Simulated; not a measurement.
# AlGa3N4: from a guess to a relaxed structure

Where does this trial cell of AlGa3N4 go when cell and atoms are let free?

Method: DFT PBE, scalar-relativistic, plane waves, PAW.

## (1) The system as given

The structure is cubic, space group Pm-3m (No. 221). The conventional cell has a = 4.826 Å, b = 4.826 Å, c = 4.826 Å, α = 90.00°, β = 90.00°, γ = 90.00°. Al (site symmetry m-3m) is surrounded by 6 N at 2.41 Å. Ga (site symmetry 4/mmm) is surrounded by 6 N at 2.41 Å. N (site symmetry 4/mmm) is surrounded by 2 Al at 2.41 Å and 4 Ga at 2.41 Å. N (site symmetry m-3m) has 6 Ga at 2.41 Å in its first shell of neighbours.

Coordinates:

```
Al Ga N
1.0
     4.82612    0.00000    0.00000
     0.00000    4.82612    0.00000
     0.00000    0.00000    4.82612
Al Ga N
1 3 4
Direct
  0.50000 0.50000 0.50000
  0.00000 0.50000 0.00000
  0.00000 0.00000 0.50000
  0.50000 0.00000 0.00000
  0.50000 0.00000 0.50000
  0.00000 0.00000 0.00000
  0.50000 0.50000 0.00000
  0.00000 0.50000 0.50000
```

The start is an ordering of an alloy on its end members' structure types: elements ordered on the sites of the GaN type, Al/Ga on Ga (Pm-3m, No. 221).

## (2) The guess as it stands, on a coarse mesh

File input.yaml:

```yaml
crystal:
  lattice:
    - [4.82611917, 0.0, 0.0]
    - [0.0, 4.82611917, 0.0]
    - [0.0, 0.0, 4.82611917]
  atoms:
    - { symbol: Al, position: [0.5, 0.5, 0.5] }
    - { symbol: Ga, position: [0.0, 0.5, 0.0] }
    - { symbol: Ga, position: [0.0, 0.0, 0.5] }
    - { symbol: Ga, position: [0.5, 0.0, 0.0] }
    - { symbol: "N", position: [0.5, 0.0, 0.5] }
    - { symbol: "N", position: [0.0, 0.0, 0.0] }
    - { symbol: "N", position: [0.5, 0.5, 0.0] }
    - { symbol: "N", position: [0.0, 0.5, 0.5] }
basis:
  ecutwfc: 420
kpoints:
  mp_grid: { grid: [4, 4, 4] }
hamiltonian:
  xc: pbe
scf:
  occupations: { method: gaussian, width: 0.1 }
  lower_state_search: "off"
output:
  forces: true
  stress: true
  eigenvalues: true
```

Launch:

```sh
$ dft run input.yaml --threads 1 --pin off --max-ram 2560MiB --backend cpu --events-out ev --progress --plain --runs-dir out
```

Standard output, shortened:

```text
Warning: RAYON_NUM_THREADS=1 ignored (pool sized by the plan → 1); use --threads N
[...]
Pseudopotentials: kind: paw
Pseudopotential: Al, paw, valence charge 3, recommended cutoff 420 eV (normal), Al.paw
Pseudopotential: Ga, paw, valence charge 13, recommended cutoff 420 eV (normal), Ga.paw
Pseudopotential: N, paw, valence charge 5, recommended cutoff 420 eV (normal), N.paw
Functional definition: PBE
[...]
Crystal: 8 atoms, lattice volume = 112.407 Å³
Basis set: ecut = 420 eV, 2205 PW (Γ), exchange–correlation on 72×72×72 points (8 copies of the dense FFT grid, shifted against one another)
Bands: 39, of which v1, the nominal top of the filled ones, is band 31 counted from 1 (30 counted from 0)
Symmetry: 48 space group operations
[...]
Entropy (-TS):   -0.014112 eV (-1.764 meV/atom)
Fermi energy:    6.740308 eV
[...]
--- Forces (eV/Å), atoms counted from 1 ---
  atom   1  Al     0.00000000    -0.00000000    -0.00000000
  atom   2  Ga     0.00000000    -0.00000000    -0.00000000
  atom   3  Ga     0.00000000     0.00000000    -0.00000000
  atom   4  Ga     0.00000000    -0.00000000    -0.00000000
  atom   5  N      0.00000000    -0.00000000    -0.00000000
  atom   6  N     -0.00000000     0.00000000    -0.00000000
  atom   7  N      0.00000000     0.00000000    -0.00000000
  atom   8  N      0.00000000    -0.00000000     0.00000000
[...]
--- Stress (GPa, compression-positive) ---
      -34.126447      -0.000000       0.000000
        0.000000     -34.126447       0.000000
        0.000000       0.000000     -34.126447
  P = ⅓ Tr σ = -34.1264 GPa (-341.264 kbar)
--- Band table (eV; the first three rows and the last of 10) ---
[...]
```

It took 3.2 s on 1 thread of Intel Xeon Platinum 8259CL at 2.50GHz (Skylake/Cascade Lake), shared host; peak memory 0.43 GiB.

From the probe: pressure -34.1 GPa, largest force 0.00 eV/Å, gap on this mesh none (metal). A guess like this is first relaxed loosely on the coarse mesh.

## (3) Spin check on a coarse mesh

Edit input.yaml of step 2 so:

```diff
@@ -10,6 +10,6 @@
     - { symbol: Ga, position: [0.5, 0.0, 0.0] }
-    - { symbol: "N", position: [0.5, 0.0, 0.5] }
-    - { symbol: "N", position: [0.0, 0.0, 0.0] }
-    - { symbol: "N", position: [0.5, 0.5, 0.0] }
-    - { symbol: "N", position: [0.0, 0.5, 0.5] }
+    - { symbol: "N", position: [0.5, 0.0, 0.5], spin: 1.0 }
+    - { symbol: "N", position: [0.0, 0.0, 0.0], spin: 1.0 }
+    - { symbol: "N", position: [0.5, 0.5, 0.0], spin: 1.0 }
+    - { symbol: "N", position: [0.0, 0.5, 0.5], spin: 1.0 }
 basis:
@@ -27 +27,4 @@
   eigenvalues: true
+  populations: true
+magnetization:
+  spin_polarized: true
```

Launch:

```sh
$ dft run input.yaml --threads 1 --pin off --max-ram 2560MiB --backend cpu --events-out ev --progress --plain --runs-dir out
```

Standard output, shortened:

```text
[...]
SCF converged after 17 iterations
Magnetization: -0.0000 μB (31.0000 up, 31.0000 down)
Absolute magnetization: 0.0000 μB (∫|ρ↑−ρ↓|, with the PAW one-centre terms)
Spin contamination: 0.0000 ħ² per cell (⟨S²⟩ above its minimum at these occupations)
[...]
Free energy (F): -13418.763801 eV
[...]
E sigma→0 (E₀):  -13418.756745 eV
Entropy (-TS):   -0.014111 eV (-1.764 meV/atom)
Fermi energy:    6.740303 eV
[...]
  P = ⅓ Tr σ = -34.1266 GPa (-341.266 kbar)
--- Band table (eV; the first three rows and the last of 20) ---
[...]
--- Löwdin populations: 8 sites ---
  site symbol       q [e]    m [muB]
     0     Al      2.0491     0.0000
     1     Ga     12.3547     0.0000
     2     Ga     12.3547     0.0000
     3     Ga     12.3547     0.0000
     4      N      5.6961    -0.0000
     5      N      5.6350    -0.0000
     6      N      5.6961    -0.0000
     7      N      5.6961    -0.0000
  spilling = 0.002638 (of n_electrons = 62.000000)
```

Run time: 13 s. Hardware: 1 thread of Intel Xeon Platinum 8259CL at 2.50GHz (Skylake/Cascade Lake), shared host; peak memory 0.48 GiB.

Per atom:

| atom | Löwdin electrons |
| --- | --- |
| Al1 | 2.05 |
| Ga2 | 12.35 |
| Ga3 | 12.35 |
| Ga4 | 12.35 |
| N5 | 5.70 |
| N6 | 5.63 |
| N7 | 5.70 |
| N8 | 5.70 |

The Löwdin counts miss 0.16 of the 62 electrons, which the atomic orbitals do not span, so they are no charges.

The same cell is solved with trial moments on N. The largest site moment that stays is 0.00 μB and the cell's total 0.00 μB. The workflow keeps spin only above 0.25 μB on a site, so the next run goes without spin.

(Part 1 of 3 ends here.)
